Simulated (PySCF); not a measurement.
# Yb(Cp)(COT): forces at shaken geometries

How stiff is Yb(Cp)(COT)? Its atoms are displaced at random by several amounts. The species was built from a template and needn't be a known compound.

Method: PBE0, Yb lcecp-1-SVP with ECP59, C def2-SVP, H def2-SVP; scalar-relativistic core potentials, no spin–orbit coupling; program: PySCF 2.14.0.

3 further runs of the same task are left out: 2 for a known fault of the program, 1 that didn't finish. Runs told in other sessions of the task aren't counted.

## (1) Where the work starts

27 atoms, charge 0, spin multiplicity 1.

Bond lengths: Yb1–C2 2.607 Å, Yb1–C3 2.606 Å, Yb1–C4 2.606 Å, Yb1–C5 2.606 Å, Yb1–C6 2.606 Å, Yb1–C12 2.508 Å, Yb1–C13 2.508 Å, Yb1–C14 2.508 Å, Yb1–C15 2.508 Å, Yb1–C16 2.508 Å, Yb1–C17 2.508 Å, Yb1–C18 2.508 Å, Yb1–C19 2.508 Å, C2–C3 1.418 Å, C2–C6 1.418 Å, C2–H7 1.091 Å, C3–C4 1.418 Å, C3–H8 1.091 Å and more. Angles: C2–Yb1–C3 31.6°, C2–Yb1–C4 52.2°, C2–Yb1–C5 52.2°, C2–Yb1–C6 31.6°, C2–Yb1–C12 104.9°, C2–Yb1–C13 111.0°, C2–Yb1–C14 126.8°, C2–Yb1–C15 147.1°, C2–Yb1–C16 160.0°, C2–Yb1–C17 147.1°, C2–Yb1–C18 126.8°, C2–Yb1–C19 111.0°, C3–Yb1–C4 31.6°, C3–Yb1–C5 52.2°, C3–Yb1–C6 52.2°, C3–Yb1–C12 119.6°, C3–Yb1–C13 138.9°, C3–Yb1–C14 157.4° and more.

Geometry (Å):

```
Yb    0.0004    0.0000    0.0163
C     1.2061    0.0000    2.3274
C     0.3726    1.1471    2.3269
C    -0.9758    0.7089    2.3261
C    -0.9758   -0.7089    2.3261
C     0.3726   -1.1471    2.3269
H     2.2966    0.0000    2.3479
H     0.7095    2.1842    2.3471
H    -1.8580    1.3499    2.3452
H    -1.8580   -1.3499    2.3452
H     0.7095   -2.1842    2.3471
C     1.8502    0.0000   -1.6775
C     1.3083   -1.3084   -1.6776
C     0.0001   -1.8502   -1.6772
C    -1.3083   -1.3083   -1.6766
C    -1.8501    0.0000   -1.6769
C    -1.3083    1.3083   -1.6766
C     0.0001    1.8502   -1.6772
C     1.3083    1.3084   -1.6776
H     2.9391    0.0000   -1.5837
H     2.0783   -2.0783   -1.5833
H     0.0001   -2.9391   -1.5827
H    -2.0783   -2.0783   -1.5821
H    -2.9390    0.0000   -1.5820
H    -2.0783    2.0783   -1.5821
H     0.0001    2.9391   -1.5827
H     2.0783    2.0783   -1.5833
```

Formal oxidation states: Yb +3. Ligands: Cp is cyclopentadienyl, COT is cyclooctatetraene. Each metal's 13 4f electrons lie in its core potential, so multiplicities, spins and levels count the valence alone. An earlier session relaxed this geometry at PBE0, Yb lcecp-1-SVP with ECP59, C def2-SVP, H def2-SVP (singlet, point group Cs).

Its energy there is -541.724895 Eh.

## (2) Atoms moved at random, σ = 0.06 Å

Input file run.py (the lines that set the calculation):

```python
mol = gto.M(atom='''
Yb     0.09782     0.09609    -0.00699
C      1.24692     0.01091     2.36744
C      0.33643     1.14296     2.29094
C     -0.94093     0.74537     2.25495
C     -1.11264    -0.65929     2.31640
C      0.30014    -1.13659     2.35291
H      2.33600    -0.05098     2.35725
H      0.71489     2.23874     2.41321
H     -1.91139     1.31271     2.39341
H     -1.86945    -1.32197     2.40175
H      0.79730    -2.10650     2.23692
C      1.93042    -0.03885    -1.63380
C      1.32020    -1.28973    -1.63003
C     -0.03547    -1.74009    -1.62923
C     -1.16456    -1.39553    -1.71457
C     -1.82289     0.01730    -1.67194
C     -1.41025     1.34439    -1.73866
C     -0.05288     1.72654    -1.59450
C      1.30316     1.34421    -1.67819
H      2.84557     0.03176    -1.67065
H      2.08753    -2.17088    -1.51261
H     -0.02758    -2.96319    -1.56347
H     -2.10777    -2.05964    -1.61263
H     -2.93524    -0.10572    -1.67297
H     -2.07147     2.17977    -1.54738
H      0.01527     2.84318    -1.55292
H      2.13086     2.00503    -1.65154''',
    basis={'Yb': 'lcecp-1-SVP', 'C': 'def2-SVP', 'H': 'def2-SVP'},
    ecp={'Yb': 'lcecp-1-SVP'},
    charge=0, spin=0)
mf = dft.RKS(mol, xc='PBE0')
mf.grids.atom_grid = (50, 194)  # f atoms: unpruned, at least (60, 302)
mf = mf.density_fit()  # fitting sets: Yb AutoAux, C def2-universal-JKFIT, H def2-universal-JKFIT
mf.conv_tol = 1e-08; mf.max_cycle = 55
mf.kernel(dm0)  # dm0: the density of the relaxed state
```

Launch:

```bash
$ OMP_NUM_THREADS=8 python run.py
```

## (3) Atoms moved at random, σ = 0.15 Å

Input file run.py (the lines that set the calculation):

```python
mol = gto.M(atom='''
Yb     0.02977    -0.01951     0.03035
C      1.10593     0.11225     2.62374
C      0.51115     1.35846     2.21989
C     -1.15528     0.66550     2.26099
C     -0.75287    -0.56896     2.07978
C      0.23641    -1.08604     2.74528
H      2.27770    -0.15837     2.17517
H      0.89003     1.77987     2.44905
H     -1.82944     1.34636     2.34505
H     -1.92984    -1.58083     2.17795
H      0.96303    -2.03636     2.40005
C      1.87224     0.10118    -1.91942
C      1.27917    -1.04668    -1.76187
C      0.28760    -1.91827    -1.63020
C     -1.44917    -1.18819    -1.62810
C     -1.80307    -0.29173    -1.42603
C     -1.56358     1.36227    -1.40182
C     -0.00541     1.96495    -1.46133
C      1.30502     1.22900    -1.77351
H      2.76621    -0.06669    -1.90290
H      2.17427    -2.18790    -1.51982
H     -0.29653    -2.95475    -1.51673
H     -2.17334    -1.99563    -1.88971
H     -2.75558    -0.16831    -1.56345
H     -2.00553     2.06629    -1.65868
H     -0.16532     3.21926    -1.78256
H      2.18641     2.06283    -1.36803''',
    basis={'Yb': 'lcecp-1-SVP', 'C': 'def2-SVP', 'H': 'def2-SVP'},
    ecp={'Yb': 'lcecp-1-SVP'},
    charge=0, spin=0)
mf = dft.RKS(mol, xc='PBE0')
mf.grids.atom_grid = (50, 194)  # f atoms: unpruned, at least (60, 302)
mf = mf.density_fit()  # fitting sets: Yb AutoAux, C def2-universal-JKFIT, H def2-universal-JKFIT
mf.conv_tol = 1e-08; mf.max_cycle = 55
mf.kernel(dm0)  # dm0: the density of the relaxed state
```

## (4) Atoms moved at random, σ = 0.15 Å

Input file run.py (the lines that set the calculation):

```python
mol = gto.M(atom='''
Yb     0.05903     0.13103    -0.12071
C      1.55668     0.01971     2.60771
C      0.25582     1.14940     2.50847
C     -0.87787     0.91776     2.33630
C     -0.81088    -0.67851     2.18085
C      0.34397    -1.06278     2.52837
H      2.43079    -0.16187     2.36407
H      0.81377     2.46693     2.45567
H     -1.98591     1.47090     2.33907
H     -2.08027    -1.37614     2.37630
H      0.84062    -2.41773     2.13431
C      1.86511     0.01092    -1.51910
C      1.50452    -1.35663    -1.42215
C      0.07141    -2.11419    -1.69243
C     -1.48553    -1.23416    -1.85167
C     -1.92344    -0.20840    -1.82832
C     -1.38714     1.17470    -1.61557
C     -0.01612     1.88458    -1.74109
C      1.46952     1.43129    -1.87490
H      2.67077     0.13535    -1.80299
H      1.91658    -1.74809    -1.59542
H      0.19424    -3.12691    -1.47467
H     -2.48971    -2.23628    -1.59642
H     -2.94384     0.02382    -1.56412
H     -1.88451     2.00170    -1.43558
H     -0.20865     3.12430    -1.58656
H      2.10106     1.77932    -1.80630''',
    basis={'Yb': 'lcecp-1-SVP', 'C': 'def2-SVP', 'H': 'def2-SVP'},
    ecp={'Yb': 'lcecp-1-SVP'},
    charge=0, spin=0)
mf = dft.RKS(mol, xc='PBE0')
mf.grids.atom_grid = (50, 194)  # f atoms: unpruned, at least (60, 302)
mf = mf.density_fit()  # fitting sets: Yb AutoAux, C def2-universal-JKFIT, H def2-universal-JKFIT
mf.conv_tol = 1e-08; mf.max_cycle = 55
mf.kernel(dm0)  # dm0: the density of the relaxed state
```

Before running it: what results should come out? Wanted: for each run, σ; energy rise; harmonic estimate −½ F·u; largest force component.

**Answer**, as computed:

| σ (Å) | energy rise (eV) | harmonic estimate −½ F·u (eV) | largest force component (eV/Å) |
| --- | --- | --- | --- |
| 0.06 | 5.331 | 5.657 | 19.03 |
| 0.15 | 42.679 | 43.683 | 64.67 |
| 0.15 | 42.123 | 47.702 | 70.99 |

Every displacement raises the energy. For a harmonic well the rise equals −½ F·u; the two differ by at most 13 % here (a move with σ = 0.15 Å), from anharmonicity, the grid and the small forces left at the relaxed point. The largest moves cost over 1 eV, far outside the harmonic range, so agreement there can come from errors that cancel between squeezed and stretched bonds. These are double-zeta-type bases without diffuse functions. Spin–orbit coupling is left out. The core potential fixes the 4f count, so no charge can pass from the ligands into that shell.

Run times: 4 timed runs behind this (inputs of 27 atoms) took 23 s to 3.1 min of wall time each, on 8 threads of Arm Neoverse V2. The hosts were shared with other jobs.
